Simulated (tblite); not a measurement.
# GFN1-xTB run of C2H6Ge (SMILES C[CH2][GeH])

We compute a geometry optimisation of C2H6Ge. 

Program for the calculation: tblite 0.8.0.

10 further runs of the same task are left out: 10 set aside as unsound or not needed.

## (1) The molecule

C2H6Ge has 9 atoms, charge 0, and is taken as a singlet. SMILES: `C[CH2][GeH]`. The shape comes from GFN2-xTB, which is rough for such elements, and wasn't checked as a minimum. This is one conformer, not always the lowest. The run starts from this shape.

Bond lengths: C1–C2 1.527 Å, C2–Ge3 2.036 Å, C1–H4 1.090 Å, C1–H5 1.090 Å, C1–H6 1.089 Å, C2–H7 1.096 Å, C2–H8 1.095 Å, Ge3–H9 1.627 Å. Some angles: C1–C2–Ge3 113.5°, C1–C2–H7 109.4°, C1–C2–H8 109.3°, Ge3–C2–H7 109.9°, Ge3–C2–H8 108.0°, C2–C1–H4 111.4°, C2–C1–H5 110.7°, C2–C1–H6 110.3°, C2–Ge3–H9 91.9°, H7–C2–H8 106.5°.

## (2) A geometry optimisation at GFN1-xTB

File start.xyz:

```xyz
9

C     -0.570930     0.550600    -0.546270
C      0.335270    -0.628770    -0.201260
Ge     1.617110    -0.244350     1.332820
H     -1.254460     0.301770    -1.358530
H      0.020790     1.412560    -0.855650
H     -1.159720     0.841130     0.322160
H      0.898400    -0.928480    -1.092230
H     -0.281180    -1.489040     0.081150
H      0.394720     0.184580     2.317820
```

File calc.py:

```python
# GFN1-xTB geometry optimisation
import json
import numpy as np
from tblite.interface import Calculator
from tblite.interface import symbols_to_numbers
from scipy.optimize import minimize

symbols = list(map(str, np.loadtxt("start.xyz", skiprows=2, usecols=0, dtype=str, ndmin=1)))
numbers = np.array(symbols_to_numbers(symbols))
positions = np.loadtxt("start.xyz", skiprows=2, usecols=(1, 2, 3), ndmin=2) / 0.529177210903

calculator = Calculator("GFN1-xTB", numbers, positions, charge=0, uhf=0)
calculator.set("verbosity", 0)
calculator.set("accuracy", 0.01)
last, frames, energies, grads = [None], [], [], []

def fun(x):
    calculator.update(x.reshape(-1, 3))
    last[0] = calculator.singlepoint(last[0])
    return float(last[0].get('energy')), last[0].get('gradient').ravel()

def show(x):
    e, g = fun(x)
    frames.append(x.reshape(-1, 3).tolist())
    energies.append(e)
    grads.append(g.reshape(-1, 3).tolist())
    print(f"{len(energies) - 1:4d} {e:16.9f} {np.abs(g).max():12.3e} {np.linalg.norm(g):12.3e}")

print("step      energy/Eh       max grad     grad norm")
show(positions.ravel())
opt = minimize(fun, positions.ravel(), jac=True, method="BFGS", callback=show, options={"gtol": 3e-05, "maxiter": 500})
print("converged:", opt.success, "-", opt.message)
fun(opt.x)
wfn = last[0]
final = opt.x.reshape(-1, 3)
print("final geometry (angstrom)")
for s, p in zip(symbols, final * 0.529177210903):
    print(f"{s:<2} {p[0]:12.6f} {p[1]:12.6f} {p[2]:12.6f}")
print(f"E(total): {wfn.get('energy') * 627.5095:.8f} kcal/mol")
eps = np.atleast_2d(wfn.get("orbital-energies")) * 27.211386
occ = np.atleast_2d(wfn.get("orbital-occupations"))
filled = occ.sum(axis=0) if eps.shape[0] == 1 else occ[0]
homo = np.nonzero(filled > 0.5)[0].max()
print("  MO   occupation   energy/eV")
for i in range(max(0, homo - 4), min(eps.shape[1], homo + 5)):
    print(f"{i + 1:4d} {filled[i]:10.4f} {eps[0, i]:12.4f}")
mu = wfn.get("dipole") * 2.541746
print(f"|mu|: {np.linalg.norm(mu):.4f} D, components " + " ".join(f"{c:.4f}" for c in mu))
q = wfn.get("charges")
print("Charges:", " ".join(f"{s}{i + 1}={c:+.4f}" for i, (s, c) in enumerate(zip(symbols, q))))
out = {k: np.asarray(wfn.get(k)).tolist() for k in ("energy", "gradient", "charges", "dipole", "orbital-energies", "orbital-occupations")}
out.update(symbols=symbols, positions=(positions * 0.529177210903).tolist(), final=final.tolist(), frames=frames, step_energies=energies, grads=grads, success=bool(opt.success))
json.dump(out, open("results.json", "w"))
```

Run with:

```console
$ python calc.py
```

What it wrote:

```text
step      energy/Eh       max grad     grad norm
   0     -9.073814928    1.804e-02    2.821e-02
   1     -9.074522145    1.389e-02    2.197e-02
   2     -9.075451409    3.904e-03    6.751e-03
   3     -9.075528986    1.646e-03    2.885e-03
   4     -9.075536341    9.808e-04    2.240e-03
   5     -9.075547778    7.463e-04    1.828e-03
   6     -9.075559390    1.376e-03    2.460e-03
   7     -9.075569107    1.740e-03    2.779e-03
   8     -9.075583594    1.531e-03    2.615e-03
   9     -9.075595436    6.987e-04    2.016e-03
  10     -9.075601737    6.704e-04    1.726e-03
  11     -9.075607441    6.407e-04    1.828e-03
  12     -9.075614221    9.257e-04    2.089e-03
  13     -9.075623824    1.050e-03    2.271e-03
  14     -9.075633521    1.014e-03    2.101e-03
  15     -9.075640904    7.772e-04    1.800e-03
  16     -9.075646366    5.114e-04    1.711e-03
  17     -9.075652032    5.956e-04    1.747e-03
  18     -9.075657994    5.736e-04    1.602e-03
  19     -9.075662016    4.057e-04    1.122e-03
  20     -9.075663693    3.697e-04    7.511e-04
  21     -9.075664532    3.739e-04    6.693e-04
  22     -9.075665446    2.999e-04    7.055e-04
  23     -9.075666487    2.944e-04    7.156e-04
  24     -9.075667329    2.221e-04    6.020e-04
  25     -9.075667861    1.899e-04    4.867e-04
  26     -9.075668262    1.746e-04    4.536e-04
  27     -9.075668663    1.856e-04    4.561e-04
  28     -9.075669034    2.076e-04    4.437e-04
  29     -9.075669376    1.658e-04    4.534e-04
  30     -9.075669815    1.990e-04    5.469e-04
  31     -9.075670520    3.346e-04    7.162e-04
  32     -9.075671625    4.081e-04    8.671e-04
  33     -9.075673008    3.604e-04    8.252e-04
  34     -9.075673819    2.958e-04    5.629e-04
  35     -9.075674268    1.797e-04    4.272e-04
  36     -9.075674593    2.619e-04    4.956e-04
  37     -9.075675140    3.716e-04    6.510e-04
  38     -9.075676062    4.524e-04    8.314e-04
  39     -9.075677521    4.658e-04    9.729e-04
  40     -9.075679223    3.657e-04    9.516e-04
  41     -9.075680286    3.551e-04    7.966e-04
  42     -9.075681548    3.155e-04    7.862e-04
  43     -9.075682733    4.021e-04    9.538e-04
  44     -9.075684473    5.064e-04    1.093e-03
  45     -9.075686238    4.192e-04    9.552e-04
  46     -9.075687527    3.817e-04    6.869e-04
  47     -9.075688334    3.290e-04    6.512e-04
  48     -9.075689194    3.422e-04    7.652e-04
  49     -9.075690391    3.918e-04    8.373e-04
  50     -9.075691555    2.774e-04    6.466e-04
  51     -9.075692113    1.291e-04    3.160e-04
  52     -9.075692267    1.025e-04    1.843e-04
  53     -9.075692327    8.665e-05    1.683e-04
  54     -9.075692375    5.729e-05    1.415e-04
  55     -9.075692414    3.445e-05    8.576e-05
  56     -9.075692438    3.425e-05    6.996e-05
  57     -9.075692449    2.661e-05    5.825e-05
converged: True - Optimization terminated successfully.
final geometry (angstrom)
C     -0.582847     0.550438    -0.543506
C      0.334052    -0.623933    -0.190184
Ge     1.577560    -0.334318     1.375379
H     -1.232678     0.294956    -1.382047
H      0.001723     1.429699    -0.822535
H     -1.211906     0.823135     0.306506
H      0.911606    -0.909402    -1.077925
H     -0.285680    -1.499022     0.049428
H      0.488170     0.268448     2.284894
E(total): -5695.08323100 kcal/mol
  MO   occupation   energy/eV
   5     2.0000     -13.9262
   6     2.0000     -13.1916
   7     2.0000     -12.8309
   8     2.0000     -11.6906
   9     2.0000     -10.4649
  10     0.0000      -8.3381
  11     0.0000      -5.2819
  12     0.0000      -4.6161
  13     0.0000      -4.4016
|mu|: 0.8254 D, components -0.4170 -0.2027 -0.6829
Charges: C1=-0.0654 C2=-0.1498 Ge3=+0.1993 H4=+0.0210 H5=+0.0203 H6=+0.0241 H7=+0.0213 H8=+0.0340 H9=-0.1047
```

Wall time 1.9 s (1 thread of Intel Xeon at 2.50GHz (Skylake/Cascade Lake), shared host); peak memory 0.084 GiB.

Step by step:

| step | energy from the first frame kept (eV) | largest force (eV/Å) |
| --- | --- | --- |
| 0 | 0.0000 | 1.0407 |
| 3 | -0.0466 | 0.0870 |
| 6 | -0.0475 | 0.0837 |
| 9 | -0.0485 | 0.0519 |
| 12 | -0.0490 | 0.0706 |
| 15 | -0.0497 | 0.0456 |
| 18 | -0.0502 | 0.0387 |
| 21 | -0.0503 | 0.0209 |
| 24 | -0.0504 | 0.0146 |
| 27 | -0.0504 | 0.0110 |
| 30 | -0.0505 | 0.0115 |
| 33 | -0.0506 | 0.0213 |
| 36 | -0.0506 | 0.0146 |
| 39 | -0.0507 | 0.0264 |
| 42 | -0.0508 | 0.0201 |
| 45 | -0.0509 | 0.0244 |
| 48 | -0.0510 | 0.0230 |
| 51 | -0.0511 | 0.0076 |
| 54 | -0.0511 | 0.0033 |
| 57 | -0.0511 | 0.0015 |

After the run. Bond lengths: C1–C2 1.531 Å, C2–Ge3 2.020 Å, C1–H4 1.091 Å, C1–H5 1.092 Å, C1–H6 1.092 Å, C2–H7 1.097 Å, C2–H8 1.099 Å, Ge3–H9 1.542 Å. Some angles: C1–C2–Ge3 115.9°, C1–C2–H7 109.2°, C1–C2–H8 108.9°, Ge3–C2–H7 109.9°, Ge3–C2–H8 107.0°, C2–C1–H4 110.8°, C2–C1–H5 110.8°, C2–C1–H6 110.9°, C2–Ge3–H9 94.5°, H7–C2–H8 105.4°.

## (3) Results

Level: GFN1-xTB.

```
               quantity        value
total energy at the end  -9.07569 Eh
          dipole moment       0.83 D
            HOMO energy    -10.46 eV
            LUMO energy     -8.34 eV
          HOMO–LUMO gap      2.13 eV
```

**Reading.** At the final geometry: Bond lengths: C1–C2 1.531 Å, C2–Ge3 2.020 Å, C1–H4 1.091 Å, C1–H5 1.092 Å, C1–H6 1.092 Å, C2–H7 1.097 Å, C2–H8 1.099 Å, Ge3–H9 1.542 Å. Some angles: C1–C2–Ge3 115.9°, C1–C2–H7 109.2°, C1–C2–H8 108.9°, Ge3–C2–H7 109.9°, Ge3–C2–H8 107.0°, C2–C1–H4 110.8°, C2–C1–H5 110.8°, C2–C1–H6 110.9°, C2–Ge3–H9 94.5°, H7–C2–H8 105.4°. The optimisation took 57 steps and changed the energy by -0.051 eV. Mulliken charges run from -0.15 on C2 to +0.20 on Ge3.
